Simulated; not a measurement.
# InAs: how the settings move a single-point run

Question: which choices in the input matter for InAs? The cell is built on a prototype (NiAs type) and needn't be the phase found in nature.

Program: an electronic-structure code. Level of theory: reference: DFT, HSE06, plane waves, PAW. These are calculated values, not measurements.

## 1. The starting structure

The structure is hexagonal, space group P6_3/mmc (No. 194). The conventional cell has a = 3.965 Å, b = 3.965 Å, c = 6.849 Å, α = 90.00°, β = 90.00°, γ = 120.00°. Around In (site symmetry -3m) lie 6 As at 2.86 Å. Around As (site symmetry -6m2) lie 6 In at 2.86 Å.

Coordinates:

```xyz
4
Lattice="3.9653 0.0000 0.0000 -1.9827 3.4341 0.0000 0.0000 0.0000 6.8489" Properties=species:S:1:pos:R:3 pbc="T T T"
In    0.0000    0.0000    0.0000
In    0.0000    0.0000    3.4244
As    0.0000    2.2894    1.7122
As    1.9827    1.1447    5.1367
```

## 2. The reference run

input.yaml reads:

```yaml
crystal:
  lattice:
    - [3.9653011097, 0.0, 0.0]
    - [-1.9826505549, 3.4340514946, 0.0]
    - [0.0, 0.0, 6.8488974507]
  atoms:
    - { symbol: In, position: [0.0, 0.0, 0.0] }
    - { symbol: In, position: [0.0, 0.0, 0.5] }
    - { symbol: As, position: [0.3333333333, 0.6666666667, 0.25] }
    - { symbol: As, position: [0.6666666667, 0.3333333333, 0.75] }
kpoints:
  mp_grid: { grid: [6, 6, 2] }
hamiltonian:
  xc: hse06
scf:
  occupations: { method: fermi_dirac, width: 0.02 }
  n_extra_bands: 5
output:
  forces: true
  stress: true
  eigenvalues: true
```

On the command line:

```
$ dft run input.yaml --threads 4 --pin off --max-ram 3686MiB --backend cpu --events-out ev --progress --plain --runs-dir out
```

Standard output (excerpt; [...] marks lines left out):

```text
Warning: output.stress: scf.convergence.dr2_threshold = 1e-7 eV (the SCF's general default) is looser than the 4e-10 eV advised for a printed stress (1e-10 eV for each atom of the cell: 4). What an SCF threshold leaves in a stress goes as its square root, and in the free energy as the [...]
Warning: output.stress: scf.exx.energy_threshold = 1e-6 eV is looser than the 4e-8 eV advised for a stress under a hybrid functional (1e-8 eV for each atom of the cell: 4). Every SCF of the exchange loop can meet its threshold on dr2 while the loop round them stops early: no threshold on [...]
Warning: RAYON_NUM_THREADS=4 ignored (pool sized by the plan → 4); use --threads N
scf.n_extra_bands = 5 over 28 filled bands (N_el = 56.0): the run solves 33 bands
[...]
Pseudopotentials: kind: paw
Pseudopotential: In, paw, valence charge 13, recommended cutoff 420 eV (normal), In.paw
Pseudopotential: As, paw, valence charge 15, recommended cutoff 420 eV (normal), As.paw
Functional definition: HSE06
[...]
Crystal: 4 atoms, lattice volume = 93.262 Å³
Basis set: ecut = 420 eV, 1823 PW (Γ), exchange–correlation on 54×54×96 points (8 copies of the dense FFT grid, shifted against one another)
Bands: 33, of which v1, the nominal top of the filled ones, is band 28 counted from 1 (27 counted from 0)
Symmetry: 24 space group operations
Space group: P63/mmc (ITA 194), of the structure as read, at distance tolerance 4.5e-5 Å
k-points: 14 of 72
[...]
SCF iter   1: F=—  HF=-20908.007578 eV  |F-HF|=—  |Δ(HF+E_count)|=         —  Δρ=3.41e-3  dr2=1.95e-2  ethr=1.77e-3  ⟨swp⟩=6.5  Hψ=1840  notcnv=0
[...]
Frozen-core exchange: fock
[...]
SCF 2 stopped early in 8 iterations: F = -20918.077539 eV  dr2 = 8.02e-6
hybrid outer 1: dexx = +1.981e-2 eV, tail = 1.09e-4 eV
[...]
Frozen-core exchange: fock
[...]
SCF iter   6: F=-20918.077682 eV  HF=-20918.077682 eV  |F-HF|=5.02e-10  |Δ(HF+E_count)|=   8.93e-9  Δρ=7.60e-7  dr2=6.40e-10  ethr=3.58e-11  ⟨swp⟩=3.2  Hψ=1148  notcnv=0  defer=1
[...]
hybrid outer 2: dexx = +3.781e-6 eV, tail = 4.88e-8 eV, Δε = 3.90e-3 eV (about 1.55e-4 eV left of the loop's levels)
hybrid SCF converged: 2 outer / 14 inner (+6 warm-up), last move |dexx| = 3.78e-6 eV, tail = 4.88e-8 eV
Stability not checked: this state was not tested for a lower state beside it, because the functional holds exact exchange (a hybrid, or Hartree-Fock), whose exchange loop this test does not read (fock_operator; see scf.lower_state_search)
Free energy (F): -20918.077682 eV
Frozen-core exchange: fock
[...]
E sigma→0 (E₀):  -20918.075722 eV
Entropy (-TS):   -0.003921 eV (-0.980 meV/atom)
Fermi energy:    10.059280 eV
[...]
--- Forces (eV/Å), atoms counted from 1 ---
  atom   1  In     0.00000000     0.00000000     0.00000000
  atom   2  In     0.00000000     0.00000000     0.00000000
  atom   3  As     0.00000000     0.00000000     0.00000000
  atom   4  As    -0.00000000    -0.00000000    -0.00000000
[...]
--- Stress (GPa, compression-positive) ---
       -0.294095      -0.000000       0.000000
       -0.000000      -0.294095      -0.000000
        0.000000      -0.000000      -0.543217
  P = ⅓ Tr σ = -0.3771 GPa (-3.771 kbar)
--- Band table (eV; the first three rows and the last of 14) ---
[...]
```

Run time: 38 s. Hardware: 4 threads of Arm Neoverse N1, shared host; peak memory 1.6 GiB.

## 3. Changing settings: mp_grid.grid [6, 6, 4], xc pbesol, accuracy low

Edit input.yaml of step 2 so:

```diff
@@ -11,5 +11,5 @@
 kpoints:
-  mp_grid: { grid: [6, 6, 2] }
+  mp_grid: { grid: [6, 6, 4] }
 hamiltonian:
-  xc: hse06
+  xc: pbesol
 scf:
@@ -21 +21,2 @@
   eigenvalues: true
+accuracy: low
```

On the command line:

```
$ dft run input.yaml --threads 4 --pin off --max-ram 3686MiB --backend cpu --events-out ev --progress --plain --runs-dir out
```

Standard output (excerpt; [...] marks lines left out):

```text
Warning: RAYON_NUM_THREADS=4 ignored (pool sized by the plan → 4); use --threads N
scf.n_extra_bands = 5 over 28 filled bands (N_el = 56.0): the run solves 33 bands
[...]
Pseudopotentials: kind: paw
Pseudopotential: In, paw, valence charge 13, recommended cutoff 420 eV (normal), In.paw
Pseudopotential: As, paw, valence charge 15, recommended cutoff 420 eV (normal), As.paw
Functional definition: PBEsol
[...]
Crystal: 4 atoms, lattice volume = 93.262 Å³
Basis set: ecut = 420 eV, 1823 PW (Γ), exchange–correlation on 54×54×96 points (8 copies of the dense FFT grid, shifted against one another)
Bands: 33, of which v1, the nominal top of the filled ones, is band 28 counted from 1 (27 counted from 0)
Symmetry: 24 space group operations
Space group: P63/mmc (ITA 194), of the structure as read, at distance tolerance 4.5e-5 Å
k-points: 21 of 144
[...]
SCF iter   1: F=—  HF=-20676.937671 eV  |F-HF|=—  |Δ(HF+E_count)|=         —  Δρ=5.55e-3  dr2=4.14e-2  ethr=1.77e-3  ⟨swp⟩=6.5  Hψ=2785  notcnv=0
[...]
SCF iter   8: F=-20676.921582 eV  HF=-20676.921582 eV  |F-HF|=3.92e-9  |Δ(HF+E_count)|=   4.37e-8  Δρ=2.80e-6  dr2=5.64e-9  ethr=1.79e-10  ⟨swp⟩=6.6  Hψ=2564  notcnv=0
[...]
SCF converged after 8 iterations
Free energy (F): -20676.921582 eV
[...]
E sigma→0 (E₀):  -20676.920174 eV
Entropy (-TS):   -0.002815 eV (-0.704 meV/atom)
Fermi energy:    9.980131 eV
[...]
--- Forces (eV/Å), atoms counted from 1 ---
  atom   1  In     0.00000000     0.00000000    -0.00000000
  atom   2  In     0.00000000    -0.00000000     0.00000000
  atom   3  As     0.00000000     0.00000000     0.00000000
  atom   4  As    -0.00000000     0.00000000    -0.00000000
[...]
--- Stress (GPa, compression-positive) ---
       -1.495534       0.000000      -0.000000
       -0.000000      -1.495534       0.000000
       -0.000000       0.000000      -0.411706
  P = ⅓ Tr σ = -1.1343 GPa (-11.343 kbar)
--- Band table (eV; the first three rows and the last of 21) ---
[...]
```

It took 2.1 s on 4 threads of Arm Neoverse N1, shared host; peak memory 0.42 GiB.

After a change of functional the difference of the totals has no physical meaning; the pressure goes from -0.4 to -1.1 GPa. The k-point mesh and accuracy level changed too. Cost: 8 SCF cycles against 20, 2.1 s against 38 s.

## 4. Changed: exchange pbe, correlation pbe, coeff 0.4, omega 0.5

Edit input.yaml of step 2 so:

```diff
@@ -13,3 +13,3 @@
 hamiltonian:
-  xc: hse06
+  xc: { exchange: pbe, correlation: pbe, exx: { coeff: 0.4, omega: 0.5 } }
 scf:
```

On the command line:

```
$ dft run input.yaml --threads 4 --pin off --max-ram 3686MiB --backend cpu --events-out ev --progress --plain --runs-dir out
```

Standard output (excerpt; [...] marks lines left out):

```text
Warning: output.stress: scf.convergence.dr2_threshold = 1e-7 eV (the SCF's general default) is looser than the 4e-10 eV advised for a printed stress (1e-10 eV for each atom of the cell: 4). What an SCF threshold leaves in a stress goes as its square root, and in the free energy as the [...]
Warning: output.stress: scf.exx.energy_threshold = 1e-6 eV is looser than the 4e-8 eV advised for a stress under a hybrid functional (1e-8 eV for each atom of the cell: 4). Every SCF of the exchange loop can meet its threshold on dr2 while the loop round them stops early: no threshold on [...]
Warning: RAYON_NUM_THREADS=4 ignored (pool sized by the plan → 4); use --threads N
scf.n_extra_bands = 5 over 28 filled bands (N_el = 56.0): the run solves 33 bands
[...]
Pseudopotentials: kind: paw
Pseudopotential: In, paw, valence charge 13, recommended cutoff 420 eV (normal), In.paw
Pseudopotential: As, paw, valence charge 15, recommended cutoff 420 eV (normal), As.paw
Functional definition: unnamed
[...]
Crystal: 4 atoms, lattice volume = 93.262 Å³
Basis set: ecut = 420 eV, 1823 PW (Γ), exchange–correlation on 54×54×96 points (8 copies of the dense FFT grid, shifted against one another)
[...]
SCF iter   2: F=-20923.876749 eV  HF=-20923.876749 eV  |F-HF|=9.17e-10  |Δ(HF+E_count)|=  1.49e-10  Δρ=1.55e-6  dr2=1.36e-9  ethr=5.11e-12  ⟨swp⟩=4.3  Hψ=1648  notcnv=0
[...]
hybrid outer 3: dexx = +1.725e-9 eV, tail = 3.07e-9 eV, Δε = 1.33e-4 eV (about 3.78e-5 eV left of the loop's levels), ΔF = 5.78e-19 eV/Å (tail 3.26e-4)
hybrid SCF converged: 3 outer / 15 inner (+6 warm-up), last move |dexx| = 1.73e-9 eV, tail = 3.07e-9 eV
Stability not checked: this state was not tested for a lower state beside it, because the functional holds exact exchange (a hybrid, or Hartree-Fock), whose exchange loop this test does not read (fock_operator; see scf.lower_state_search)
Free energy (F): -20923.876749 eV
Frozen-core exchange: fock
[...]
E sigma→0 (E₀):  -20923.875045 eV
Entropy (-TS):   -0.003408 eV (-0.852 meV/atom)
Fermi energy:    10.079921 eV
[...]
--- Forces (eV/Å), atoms counted from 1 ---
  atom   1  In     0.00000000    -0.00000000     0.00000000
  atom   2  In     0.00000000    -0.00000000    -0.00000000
  atom   3  As     0.00000000    -0.00000000     0.00000000
  atom   4  As    -0.00000000     0.00000000    -0.00000000
[...]
--- Stress (GPa, compression-positive) ---
       -0.322898      -0.000000       0.000000
       -0.000000      -0.322898      -0.000000
        0.000000      -0.000000       0.463515
  P = ⅓ Tr σ = -0.0608 GPa (-0.608 kbar)
--- Band table (eV; the first three rows and the last of 14) ---
[...]
```

Wall time 41 s (4 threads of Arm Neoverse N1, shared host); peak memory 1.6 GiB.

A change of functional puts the total energy on another scale; the pressure goes from -0.4 to -0.1 GPa.

## 5. Changed: exchange pbe, correlation pbe, coeff 0.1, omega 0.5

Edit input.yaml of step 2 so:

```diff
@@ -13,3 +13,3 @@
 hamiltonian:
-  xc: hse06
+  xc: { exchange: pbe, correlation: pbe, exx: { coeff: 0.1, omega: 0.5 } }
 scf:
```

On the command line:

```
$ dft run input.yaml --threads 4 --pin off --max-ram 3686MiB --backend cpu --events-out ev --progress --plain --runs-dir out
```

Standard output (excerpt; [...] marks lines left out):

```text
Warning: output.stress: scf.convergence.dr2_threshold = 1e-7 eV (the SCF's general default) is looser than the 4e-10 eV advised for a printed stress (1e-10 eV for each atom of the cell: 4). What an SCF threshold leaves in a stress goes as its square root, and in the free energy as the [...]
Warning: output.stress: scf.exx.energy_threshold = 1e-6 eV is looser than the 4e-8 eV advised for a stress under a hybrid functional (1e-8 eV for each atom of the cell: 4). Every SCF of the exchange loop can meet its threshold on dr2 while the loop round them stops early: no threshold on [...]
Warning: RAYON_NUM_THREADS=4 ignored (pool sized by the plan → 4); use --threads N
scf.n_extra_bands = 5 over 28 filled bands (N_el = 56.0): the run solves 33 bands
[...]
Pseudopotentials: kind: paw
Pseudopotential: In, paw, valence charge 13, recommended cutoff 420 eV (normal), In.paw
Pseudopotential: As, paw, valence charge 15, recommended cutoff 420 eV (normal), As.paw
Functional definition: unnamed
[...]
Crystal: 4 atoms, lattice volume = 93.262 Å³
Basis set: ecut = 420 eV, 1823 PW (Γ), exchange–correlation on 54×54×96 points (8 copies of the dense FFT grid, shifted against one another)
[...]
Frozen-core exchange: fock
[...]
SCF iter   2: F=-20911.921613 eV  HF=-20911.921613 eV  |F-HF|=3.78e-10  |Δ(HF+E_count)|=   2.53e-8  Δρ=2.58e-6  dr2=4.61e-9  ethr=4.11e-11  ⟨swp⟩=4.4  Hψ=1438  notcnv=0
[...]
hybrid outer 2: dexx = +3.576e-9 eV, tail = 1.39e-8 eV, Δε = 3.09e-4 eV (about 5.64e-5 eV left of the loop's levels)
hybrid SCF converged: 2 outer / 8 inner (+5 warm-up), last move |dexx| = 3.58e-9 eV, tail = 1.39e-8 eV
Stability not checked: this state was not tested for a lower state beside it, because the functional holds exact exchange (a hybrid, or Hartree-Fock), whose exchange loop this test does not read (fock_operator; see scf.lower_state_search)
Free energy (F): -20911.921613 eV
Frozen-core exchange: fock
[...]
E sigma→0 (E₀):  -20911.921514 eV
Entropy (-TS):   -0.000198 eV (-0.050 meV/atom)
Fermi energy:    10.128259 eV
[...]
--- Forces (eV/Å), atoms counted from 1 ---
  atom   1  In     0.00000000     0.00000000     0.00000000
  atom   2  In     0.00000000     0.00000000     0.00000000
  atom   3  As     0.00000000     0.00000000     0.00000000
  atom   4  As    -0.00000000    -0.00000000    -0.00000000
[...]
--- Stress (GPa, compression-positive) ---
        0.915462      -0.000000      -0.000000
       -0.000000       0.915462      -0.000000
       -0.000000      -0.000000       2.878374
  P = ⅓ Tr σ = 1.5698 GPa (15.698 kbar)
--- Band table (eV; the first three rows and the last of 14) ---
[...]
```

Run time: 35 s. Hardware: 4 threads of Arm Neoverse N1, shared host; peak memory 1.6 GiB.

Total energies don't compare across a change of functional; the pressure goes from -0.4 to 1.6 GPa. At this fixed cell a higher pressure means that this functional prefers a larger volume than the reference.

## 6. Changing settings: ecutwfc 750

Edit input.yaml of step 2 so:

```diff
@@ -21 +21,3 @@
   eigenvalues: true
+basis:
+  ecutwfc: 750
```

On the command line:

```
$ dft run input.yaml --threads 4 --pin off --max-ram 3686MiB --backend cpu --events-out ev --progress --plain --runs-dir out
```

Standard output (excerpt; [...] marks lines left out):

```text
Warning: output.stress: scf.convergence.dr2_threshold = 1e-7 eV (the SCF's general default) is looser than the 4e-10 eV advised for a printed stress (1e-10 eV for each atom of the cell: 4). What an SCF threshold leaves in a stress goes as its square root, and in the free energy as the [...]
Warning: output.stress: scf.exx.energy_threshold = 1e-6 eV is looser than the 4e-8 eV advised for a stress under a hybrid functional (1e-8 eV for each atom of the cell: 4). Every SCF of the exchange loop can meet its threshold on dr2 while the loop round them stops early: no threshold on [...]
Warning: RAYON_NUM_THREADS=4 ignored (pool sized by the plan → 4); use --threads N
scf.n_extra_bands = 5 over 28 filled bands (N_el = 56.0): the run solves 33 bands
[...]
Pseudopotentials: kind: paw
Pseudopotential: In, paw, valence charge 13, recommended cutoff 420 eV (normal), In.paw
Pseudopotential: As, paw, valence charge 15, recommended cutoff 420 eV (normal), As.paw
Functional definition: HSE06
[...]
Crystal: 4 atoms, lattice volume = 93.262 Å³
Basis set: ecut = 750 eV, 4369 PW (Γ), exchange–correlation on 72×72×128 points (8 copies of the dense FFT grid, shifted against one another)
[...]
Frozen-core exchange: fock
[...]
SCF iter   6: F=-20918.084000 eV  HF=-20918.084000 eV  |F-HF|=1.31e-9  |Δ(HF+E_count)|=   1.02e-8  Δρ=1.11e-6  dr2=1.40e-9  ethr=4.68e-11  ⟨swp⟩=3.4  Hψ=982  notcnv=0  defer=2
[...]
hybrid outer 2: dexx = +3.274e-6 eV, tail = 3.25e-8 eV, Δε = 3.84e-3 eV (about 1.31e-4 eV left of the loop's levels)
hybrid SCF converged: 2 outer / 14 inner (+6 warm-up), last move |dexx| = 3.27e-6 eV, tail = 3.25e-8 eV
Stability not checked: this state was not tested for a lower state beside it, because the functional holds exact exchange (a hybrid, or Hartree-Fock), whose exchange loop this test does not read (fock_operator; see scf.lower_state_search)
Free energy (F): -20918.084000 eV
Frozen-core exchange: fock
[...]
E sigma→0 (E₀):  -20918.082040 eV
Entropy (-TS):   -0.003920 eV (-0.980 meV/atom)
Fermi energy:    10.059017 eV
[...]
--- Forces (eV/Å), atoms counted from 1 ---
  atom   1  In     0.00000000    -0.00000000     0.00000000
  atom   2  In     0.00000000    -0.00000000     0.00000000
  atom   3  As     0.00000000     0.00000000     0.00000000
  atom   4  As    -0.00000000    -0.00000000    -0.00000000
[...]
--- Stress (GPa, compression-positive) ---
       -0.297833      -0.000000       0.000000
       -0.000000      -0.297833      -0.000000
        0.000000      -0.000000      -0.552770
  P = ⅓ Tr σ = -0.3828 GPa (-3.828 kbar)
--- Band table (eV; the first three rows and the last of 14) ---
[...]
```

It took 95 s on 4 threads of Arm Neoverse N1, shared host; peak memory 3 GiB.

Changing the cutoff moves the energy by -1.6 meV/atom. More plane waves (750 against 420 eV) lower the energy, so the reference carries at least that much basis error. Cost: 95 s against 38 s.

## 7. Comparison

```csv
run,ending,energy change,pressure (GPa),gap (eV),force (eV/Å),cycles,time
reference,converged,0,-0.4,0.00,0.00,20,38 s
"1: mp_grid.grid [6, 6, 4], xc pbesol, accuracy low",converged,not comparable,-1.1,0.00,0.00,8,2.1 s
"2: exchange pbe, correlation pbe, coeff 0.4, omega 0.5",converged,not comparable,-0.1,0.00,0.00,21,41 s
"3: exchange pbe, correlation pbe, coeff 0.1, omega 0.5",converged,not comparable,1.6,0.00,0.00,13,35 s
4: ecutwfc 750,converged,-1.6 meV/atom,-0.4,0.00,0.00,20,95 s
```

Residual by cycle in the longest SCF loop of each run; runs are numbered as in the table. The quantity is the density residual dr2, in eV.

```csv
cycle,reference,run 1,run 2,run 3,run 4
1,0.0215,0.0414,0.0393,0.00308,0.0216
2,0.00469,0.0133,0.00719,5.6e-4,0.00468
3,0.00262,7.2e-4,0.00329,5.8e-5,0.00265
4,0.00119,5.6e-5,0.00114,1.1e-5,0.0012
5,2.4e-4,5.1e-6,1.1e-4,4.6e-7,2.5e-4
6,2.4e-4,1.3e-6,5.2e-5,7.1e-8,2.4e-4
7,6.6e-5,1.9e-7,4.1e-6,-,6.8e-5
8,8.0e-6,5.6e-9,-,-,7.7e-6
```

«ecutwfc 750» moves the energy by -1.6 meV/atom. Of the variants the dearest is «ecutwfc 750» (95 s), the cheapest «mp_grid.grid [6, 6, 4], xc pbesol, accuracy low» (2.1 s), on a shared host.
